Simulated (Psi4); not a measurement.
# SnH2O2 (SMILES [OH][Sn][OH]) at MP2/def2-SVP (density fitting, core potential, density fitting for correlation, sweep point 1)

What is the vertical ionisation energy of SnH2O2 at MP2/def2-SVP (density fitting, core potential, density fitting for correlation, sweep point 1)? Input form: a Python script.

The results are computed with Psi4 1.11.

### 1 Starting point

The species is SnH2O2 (5 atoms), meant as a singlet with charge 0. As SMILES, `[OH][Sn][OH]`. Geometry: relaxed at PBE0-D4/def2-TZVP. This is one conformer, not always the lowest.

Bond lengths: O1–Sn2 1.987 Å, Sn2–O3 1.966 Å, O1–H4 0.960 Å, O3–H5 0.964 Å. Angles: O1–Sn2–O3 91.9°, Sn2–O1–H4 116.9°, Sn2–O3–H5 111.9°.

### 2 A single-point energy at MP2/def2-SVP (density fitting, core potential, density fitting for correlation, sweep point 1)

File job.py:

```python
import psi4

psi4.set_memory('1600 MB')
psi4.set_num_threads(1)
psi4.core.set_output_file('output.dat', False)

mol = psi4.geometry("""
0 1
O     -0.984300     0.177800    -0.613800
Sn    -0.153700    -0.943900     0.800900
O      1.561800     0.002900     0.636100
H     -1.901200    -0.005600    -0.831400
H      1.527200     0.695100    -0.033300
units angstrom
symmetry c1
""")

psi4.set_options({
    'basis': 'def2-SVP',
    'puream': True,
    'scf_type': 'df',
    'num_frozen_docc': 6,
})

energy_value = psi4.energy("mp2")
print(f'mp2 energy: {energy_value:.10f} Eh')
for k, v in sorted(psi4.core.scalar_variables().items()):
    print(f'{k:45s} {v:18.10f}')
```

Started as:

```sh
$ python job.py
```

output.dat:

```text
[...]
    !!!  WARNING: ECP capability is in beta. Please check occupations closely.  !!!
[...]
  Running in c1 symmetry.
[...]
  Nuclear repulsion =  127.037901285481269
[...]
  Multiplicity = 1
[...]
  Nalpha       = 20
  Nbeta        = 20
[...]
    Number of basis functions: 64
[...]
   @DF-RHF iter   1:  -363.92796047435922   -2.31840e+00   1.12814e-02 DIIS/ADIIS
[...]
   @DF-RHF iter  12:  -364.15136415978338   -2.04636e-12   4.97393e-09 DIIS
[...]
    Orbital Energies [Eh]
    ---------------------
    Doubly Occupied:
       1A    -20.522952     2A    -20.518326     3A     -5.874842
       4A     -4.067625     5A     -4.062054     6A     -4.057776
       7A     -1.355468     8A     -1.347092     9A     -1.332951
      10A     -1.327965    11A     -1.321803    12A     -1.255387
      13A     -1.220943    14A     -0.674057    15A     -0.629321
      16A     -0.536127    17A     -0.486136    18A     -0.482705
      19A     -0.459307    20A     -0.362314
[...]
  @DF-RHF Final Energy:  -364.15136415978338
   => Energetics <=
    Nuclear Repulsion Energy =            127.0379012854812686
    One-Electron Energy =                -838.5882311760623224
    Two-Electron Energy =                 347.3989657307976131
    Total Energy =                       -364.1513641597833839
[...]
 Multipole Moments:
 ------------------------------------------------------------------------------------
     Multipole            Electronic (a.u.)      Nuclear  (a.u.)        Total (a.u.)
 ------------------------------------------------------------------------------------
 L = 1.  Multiply by 2.5417464519 to convert [e a0] to [Debye]
 Dipole X            :         -7.2910340            6.3334203           -0.9576137
 Dipole Y            :        -19.1435447           18.6165279           -0.5270169
 Dipole Z            :         15.0010574          -14.9107793            0.0902781
 Magnitude           :                                                    1.0967775
[...]
```

The script printed:

```text
mp2 energy: -364.6271657449 Eh
CURRENT CORRELATION ENERGY                         -0.4758015851
CURRENT ENERGY                                   -364.6271657449
CURRENT REFERENCE ENERGY                         -364.1513641598
CUSTOM SCS-MP2 CORRELATION ENERGY                  -0.4608728119
CUSTOM SCS-MP2 TOTAL ENERGY                      -364.6122369716
DD SOLVATION ENERGY                                 0.0000000000
HF KINETIC ENERGY                                 233.1784676390
HF POTENTIAL ENERGY                              -597.3298317988
HF TOTAL ENERGY                                  -364.1513641598
HF VIRIAL RATIO                                     2.5616852098
MP2 CORRELATION ENERGY                             -0.4758015851
MP2 DOUBLES ENERGY                                 -0.4758015851
MP2 OPPOSITE-SPIN CORRELATION ENERGY               -0.3487757117
MP2 SAME-SPIN CORRELATION ENERGY                   -0.1270258734
MP2 SINGLES ENERGY                                 -0.0000000000
MP2 TOTAL ENERGY                                 -364.6271657449
NUCLEAR REPULSION ENERGY                          127.0379012855
ONE-ELECTRON ENERGY                              -838.5882311761
PCM POLARIZATION ENERGY                             0.0000000000
PE ENERGY                                           0.0000000000
SCF ITERATION ENERGY                             -364.1513641598
SCF ITERATIONS                                     12.0000000000
SCF TOTAL ENERGY                                 -364.1513641598
SCS-MP2 CORRELATION ENERGY                         -0.4608728119
SCS-MP2 TOTAL ENERGY                             -364.6122369716
TWO-ELECTRON ENERGY                               347.3989657308
```

Wall time 5.1 s (1 thread of Intel Xeon Platinum 8259CL at 2.50GHz (Skylake/Cascade Lake), shared host); peak memory 0.2 GiB.

### 3 The doublet cation, same level

File run.py:

```python
import psi4

psi4.set_memory(1600000000)
psi4.set_num_threads(1)
psi4.core.set_output_file('h2o2sn.out', False)

molecule = psi4.geometry("""
1 2
O     -0.984300     0.177800    -0.613800
Sn    -0.153700    -0.943900     0.800900
O      1.561800     0.002900     0.636100
H     -1.901200    -0.005600    -0.831400
H      1.527200     0.695100    -0.033300
symmetry c1
""")

psi4.set_options({
    'basis': 'def2-SVP',
    'reference': 'uhf',
    'puream': True,
    'scf_type': 'df',
    'num_frozen_docc': 6,
    'maxiter': 150,
})

result = psi4.energy("mp2")
print('E =', round(result, 9))
```

Started as:

```sh
$ python run.py
```

h2o2sn.out:

```text
[...]
    !!!  WARNING: ECP capability is in beta. Please check occupations closely.  !!!
[...]
  Running in c1 symmetry.
[...]
  Nuclear repulsion =  127.037901285481269
[...]
  Multiplicity = 2
[...]
  Nalpha       = 20
  Nbeta        = 19
[...]
    Number of basis functions: 64
[...]
   @DF-UHF iter   1:  -363.56603462249018   -1.95647e+00   1.08460e-02 DIIS/ADIIS
[...]
   @DF-UHF iter  24:  -363.82330893939951   -3.92220e-12   9.42751e-09 DIIS
[...]
   @S^2 Observed:                8.350214868E-01
[...]
    Orbital Energies [Eh]
    ---------------------
    Alpha Occupied:
       1A    -20.876763     2A    -20.744107     3A     -6.156557
       4A     -4.347492     5A     -4.345859     6A     -4.337972
       7A     -1.660864     8A     -1.620696     9A     -1.613925
      10A     -1.607081    11A     -1.604576    12A     -1.578743
      13A     -1.460333    14A     -0.981327    15A     -0.905273
      16A     -0.859435    17A     -0.814071    18A     -0.731599
      19A     -0.682403    20A     -0.649746
    Alpha Virtual:
      21A     -0.198925    22A     -0.129146    23A     -0.068764
      24A      0.010383    25A      0.069079    26A      0.093074
[...]
  @DF-UHF Final Energy:  -363.82330893939951
   => Energetics <=
    Nuclear Repulsion Energy =            127.0379012854812686
    One-Electron Energy =                -827.7067404048066237
    Two-Electron Energy =                 336.8455301799259018
    Total Energy =                       -363.8233089393995101
  UHF NO Occupations:
  HONO-2 :   18  A 1.9992096
  HONO-1 :   19  A 1.9588815
[...]
 Multipole Moments:
 ------------------------------------------------------------------------------------
     Multipole            Electronic (a.u.)      Nuclear  (a.u.)        Total (a.u.)
 ------------------------------------------------------------------------------------
 L = 1.  Multiply by 2.5417464519 to convert [e a0] to [Debye]
 Dipole X            :         -7.8945344            6.3334203           -1.5611141
 Dipole Y            :        -19.0403095           18.6165279           -0.4237817
 Dipole Z            :         14.6462893          -14.9107793           -0.2644900
 Magnitude           :                                                    1.6390922
[...]
```

On the terminal:

```text
E = -364.26861202
```

It took 5.1 s on 1 thread of Intel Xeon Platinum 8259CL at 2.50GHz (Skylake/Cascade Lake), shared host; peak memory 0.2 GiB.

### 4 Outcome

At MP2/def2-SVP (density fitting, core potential, density fitting for correlation, sweep point 1), 6 core orbitals frozen:

| quantity | value |
| --- | --- |
| singlet SnH2O2: total energy | -364.62717 Eh |
| singlet SnH2O2: HOMO energy (Hartree–Fock orbitals) | -9.86 eV |
| singlet SnH2O2: LUMO energy (Hartree–Fock orbitals) | 0.88 eV |
| singlet SnH2O2: HOMO–LUMO gap (Hartree–Fock orbitals) | 10.74 eV |
| singlet SnH2O2: correlation energy (6 core orbitals frozen) | -475.8 mEh |
| doublet cation: total energy | -364.26861 Eh |
| doublet cation: HOMO energy (Hartree–Fock orbitals) (highest over α and β) | -17.55 eV |
| doublet cation: LUMO energy (Hartree–Fock orbitals) (lowest over α and β) | -7.65 eV |
| doublet cation: correlation energy (6 core orbitals frozen) | -445.3 mEh |
| doublet cation: ⟨S²⟩ of the reference determinant | 0.835 |
| vertical ionisation energy (to the doublet cation) | 9.757 eV |

The vertical ionisation energy comes to 9.76 eV (225 kcal/mol).
